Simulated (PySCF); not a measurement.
# C6H9NO2: runs on many settings, part 3 of 3

PySCF 2.14.0. Atoms count from 0.

## (6) Indirect couplings: PBE0/6-31G-J in cyclohexane

The job: settings as JSON, then the geometry in Å.

```
{"job": {"kind": "j", "xc": "PBE0", "basis": "6-31G-J", "solvent": "cyclohexane"}, "charge": 0, "multiplicity": 1}
C      3.785792     1.103052     0.065176
C      2.848460     0.276752     0.504456
N      1.525781     0.323784     0.105841
C      0.564574    -0.540825     0.573421
O      0.817756    -1.416524     1.377506
C     -0.768139    -0.297525     0.008668
C     -1.791064    -1.073764     0.384886
O     -3.068371    -1.028496     0.001383
C     -3.443150    -0.039291    -0.934398
H      3.573534     1.882594    -0.647499
H      4.799186     1.022493     0.408005
H      3.041586    -0.510557     1.217976
H      1.270406     1.037407    -0.561587
H     -0.876191     0.509544    -0.699168
H     -1.619537    -1.868968     1.100260
H     -4.508794    -0.174992    -1.108499
H     -2.899464    -0.162760    -1.875689
H     -3.261124     0.964393    -0.539061
```

Level: PBE0/6-31G-J indirect spin-spin coupling, non-relativistic, IEF-PCM cyclohexane.

The program printed:

```text
coarse grid: 15336 points
cycle   1  E = -438.5599242619  dE =  1.672e+00  |g| = 9.366e-01  |ddm| = 4.268e+00
cycle   2  E = -438.0041536515  dE =  5.558e-01  |g| = 1.920e+00  |ddm| = 3.795e+00
cycle   3  E = -438.7329814618  dE = -7.288e-01  |g| = 2.265e-01  |ddm| = 2.873e+00
cycle   4  E = -438.7431534953  dE = -1.017e-02  |g| = 8.740e-02  |ddm| = 2.970e-01
cycle   5  E = -438.7446064774  dE = -1.453e-03  |g| = 2.337e-02  |ddm| = 8.632e-02
cycle   6  E = -438.7447346622  dE = -1.282e-04  |g| = 4.839e-03  |ddm| = 2.541e-02
cycle   7  E = -438.7447380906  dE = -3.428e-06  |g| = 2.462e-03  |ddm| = 6.370e-03
final grid: 149008 points
cycle   8  E = -438.6659436005  dE = -1.290e-04  |g| = 1.728e-02  |ddm| = 4.269e-02
cycle   9  E = -438.6658124983  dE =  1.311e-04  |g| = 3.091e-02  |ddm| = 4.507e-02
cycle  10  E = -438.6659993932  dE = -1.869e-04  |g| = 3.418e-03  |ddm| = 3.302e-02
cycle  11  E = -438.6660017169  dE = -2.324e-06  |g| = 9.061e-04  |ddm| = 4.009e-03
cycle  12  E = -438.6660018420  dE = -1.251e-07  |g| = 3.876e-04  |ddm| = 1.071e-03
cycle  13  E = -438.6660018719  dE = -2.989e-08  |g| = 7.826e-05  |ddm| = 4.422e-04
cycle  14  E = -438.6660018734  dE = -1.498e-09  |g| = 1.444e-05  |ddm| = 9.964e-05
cycle  15  E = -438.6660018734  dE = -4.536e-11  |g| = 6.699e-06  |ddm| = 1.931e-05
converged SCF energy = -438.6660018734

Indirect spin-spin couplings (Hz)
  i      j    bonds     total        FC       PSO       DSO        SD
  0 C    9 H    1    152.041   150.481     0.812     0.749         -
  0 C   10 H    1    166.514   165.126     0.686     0.702         -
  0 C   11 H    2      1.249     2.798    -1.035    -0.514         -
  0 C   12 H    3      2.639     3.162    -0.501    -0.023         -
  0 C   14 H    6     -0.273    -0.161     0.070    -0.183         -
  1 C    9 H    2     -6.618    -4.679    -1.488    -0.450         -
  1 C   10 H    2      2.448     4.298    -1.410    -0.441         -
  1 C   11 H    1    174.600   173.303     0.185     1.112         -
  1 C   12 H    2      1.245     2.258    -0.571    -0.443         -
  1 C   13 H    4      0.180     0.348     0.051    -0.220         -
  2 N    9 H    3     -4.131    -4.271     0.158    -0.018         -
  2 N   10 H    3     -7.587    -7.761    -0.020     0.194         -
  2 N   11 H    2     -2.684    -2.893     0.160     0.048         -
  2 N   12 H    1    -92.170   -89.393    -2.245    -0.531         -
  2 N   13 H    3     -0.694    -0.660     0.067    -0.101         -
  2 N   14 H    4      0.318     0.278    -0.063     0.103         -
  3 C    9 H    4     -0.393    -0.287     0.121    -0.226         -
  3 C   10 H    4      0.771     0.938     0.124    -0.291         -
  3 C   11 H    3      2.770     3.101    -0.470     0.138         -
  3 C   12 H    2      4.860     6.118    -0.962    -0.297         -
  3 C   13 H    2      0.552     0.926    -0.407     0.033         -
  3 C   14 H    3      5.187     5.298    -0.321     0.210         -
  3 C   15 H    5     -0.234    -0.095     0.086    -0.224         -
  3 C   16 H    5     -0.234    -0.250     0.044    -0.028         -
  3 C   17 H    5     -0.234    -0.250     0.044    -0.028         -
  4 O   10 H    5      0.231     0.116     0.009     0.106         -
  4 O   12 H    3      1.136    -0.732     1.461     0.407         -
  4 O   13 H    3     -0.814    -1.576     0.464     0.299         -
  4 O   14 H    4      0.269     0.356     0.121    -0.207         -
  5 C    9 H    5      0.534     0.579     0.036    -0.081         -
  5 C   10 H    5      0.877     1.005     0.088    -0.216         -
  5 C   11 H    4     -0.654    -0.508     0.115    -0.260         -
  5 C   12 H    3      1.310     1.189    -0.151     0.272         -
  5 C   13 H    1    153.072   150.970     0.882     1.220         -
  5 C   14 H    2      4.374     5.777    -1.149    -0.253         -
  5 C   15 H    4     -0.160     0.183     0.008    -0.351         -
  5 C   16 H    4      0.601     0.567    -0.184     0.217         -
  5 C   17 H    4      0.601     0.568    -0.185     0.218         -
  6 C    9 H    6     -0.218    -0.148     0.055    -0.125         -
  6 C   10 H    6     -0.157    -0.051     0.058    -0.164         -
  6 C   12 H    4      0.357     0.325     0.227    -0.195         -
  6 C   13 H    2     -5.198    -3.545    -1.382    -0.272         -
  6 C   14 H    1    190.315   189.241    -0.136     1.210         -
  6 C   15 H    3     11.012    11.620     0.002    -0.611         -
  6 C   16 H    3      1.417     1.713    -0.242    -0.055         -
  6 C   17 H    3      1.411     1.709    -0.242    -0.055         -
  7 O   13 H    3     -2.281    -2.844     0.523     0.040         -
  7 O   14 H    2    -27.448   -28.160     0.620     0.093         -
  7 O   15 H    2    -15.270   -14.749    -0.582     0.062         -
  7 O   16 H    2     -1.610    -1.118    -0.597     0.105         -
  7 O   17 H    2     -1.613    -1.122    -0.597     0.105         -
  8 C   13 H    4      0.455     0.249    -0.116     0.322         -
  8 C   14 H    3      9.035     9.548     0.111    -0.624         -
  8 C   15 H    1    149.011   147.778     0.437     0.796         -
  8 C   16 H    1    141.393   140.079     0.460     0.854         -
  8 C   17 H    1    141.383   140.069     0.460     0.854         -
  9 H   10 H    2     -6.170    -4.384     1.619    -3.405         -
  9 H   11 H    3     15.717    18.179     0.703    -3.165         -
  9 H   12 H    4      0.962     0.059    -0.739     1.642         -
  9 H   14 H    7     -0.275     0.138     0.246    -0.659         -
  9 H   15 H    9     -0.223     0.003     0.133    -0.359         -
 10 H   11 H    3     10.942    11.596    -0.077    -0.578         -
 10 H   12 H    4     -1.758    -0.418     0.483    -1.823         -
 10 H   13 H    6     -0.578    -0.090     0.286    -0.774         -
 10 H   14 H    7     -0.250     0.144     0.231    -0.625         -
 10 H   15 H    9     -0.322     0.003     0.190    -0.515         -
 10 H   16 H    9     -0.276    -0.042     0.138    -0.372         -
 10 H   17 H    9     -0.276    -0.042     0.138    -0.372         -
 11 H   12 H    3     10.745    13.284     1.109    -3.647         -
 11 H   13 H    5     -0.704     0.035     0.479    -1.218         -
 11 H   14 H    6     -0.322    -0.051     0.174    -0.445         -
 11 H   15 H    8     -0.417    -0.003     0.249    -0.663         -
 11 H   16 H    8     -0.276     0.022     0.194    -0.492         -
 11 H   17 H    8     -0.276     0.022     0.194    -0.493         -
 12 H   13 H    4      1.468    -0.253    -1.086     2.808         -
 12 H   14 H    5     -0.684     0.088     0.512    -1.284         -
 12 H   15 H    7     -0.282     0.008     0.205    -0.495         -
 12 H   16 H    7      0.301    -0.035    -0.148     0.484         -
 12 H   17 H    7      0.303    -0.035    -0.149     0.486         -
 13 H   14 H    3     12.371    14.607     0.689    -2.925         -
 13 H   15 H    5     -0.883    -0.140     0.379    -1.122         -
 13 H   16 H    5      0.590    -0.576    -0.838     2.004         -
 13 H   17 H    5      0.591    -0.579    -0.840     2.010         -
 14 H   15 H    4     -1.783    -0.435     0.622    -1.970         -
 14 H   16 H    4     -2.234    -0.945     0.551    -1.840         -
 14 H   17 H    4     -2.235    -0.944     0.551    -1.842         -
 15 H   16 H    2    -15.942   -14.491     0.986    -2.437         -
 15 H   17 H    2    -15.930   -14.478     0.987    -2.438         -
 16 H   17 H    2    -13.401   -12.140     0.973    -2.234         -
```

Wall time 57 s (1 thread of AMD EPYC, shared host); peak memory 0.91 GiB.

Key values: J(C6,H14) 190.3 Hz, J(C1,H11) 174.6 Hz, J(C0,H10) 166.5 Hz (means over like pairs).

## (7) Run by run: spin-spin couplings

Couplings (Hz), each a mean over the pairs like the one named, with basis size and wall time:

```csv
run,C6–H14,C1–H11,C0–H10,C5–H13,C0–H9,C8–H15,N2–H12,functions,time
PBE0/IGLO-II in water,172.2,159.3,153.5,146.0,143.1,133.7,-87.5,252,1.9 min
B97-2/6-31++G** in chloroform,186.1,177.3,166.9,156.1,160.1,148.9,-87.7,216,67 s
PBE0/6-31G-J in cyclohexane,190.3,174.6,166.5,153.1,152.0,143.9,-92.2,144,57 s
```

## (8) Outcome

The summary covers parts 1 to 3.

| quantity | value |
| --- | --- |
| largest coupling of the table (PBE0/IGLO-II) | 1J(C,H) C6–H14, 172.2 Hz |
| 13C shifts against TMS (PBE0/pcSseg-1) | 171.7, 163.8, 137.2, 98.0, 93.2, 56.8 ppm |
| 1H shifts against TMS (PBE0/pcSseg-1, means over atoms taken as alike) | 7.97, 7.45, 6.09, 4.49, 4.44, 4.44, 3.76 ppm |
| 15N shifts against NH3 (PBE0/pcSseg-1) | 165.1 ppm |
| 17O shifts against H2O (PBE0/pcSseg-1) | 369.3, 133.8 ppm |
| range of J(C6,H14), mean over like pairs | 172.2 to 190.3 Hz |
| property runs in this session | 5, of which 0 failed and 1 gave unsound results |

**Reading.** Single values in the summary come from the first run of each kind that ended normally (PBE0/IGLO-II; PBE0/pcSseg-1), which need not be the best level. Of the pairs tabulated at PBE0/IGLO-II, C6–H14 couples most strongly (172.2 Hz; Fermi contact 171.8 Hz). Couplings across rotatable bonds belong to this one conformer; where others are populated, the observed values are averages. At PBE0/pcSseg-1: The widest tensor belongs to O4: span 693 ppm, with a paramagnetic part of -435 ppm. The coupling C6–H14, as a mean over pairs of its kind, runs from 172.2 Hz (PBE0/IGLO-II in water) to 190.3 Hz (PBE0/6-31G-J in cyclohexane). Couplings from bases without tight functions are rough.
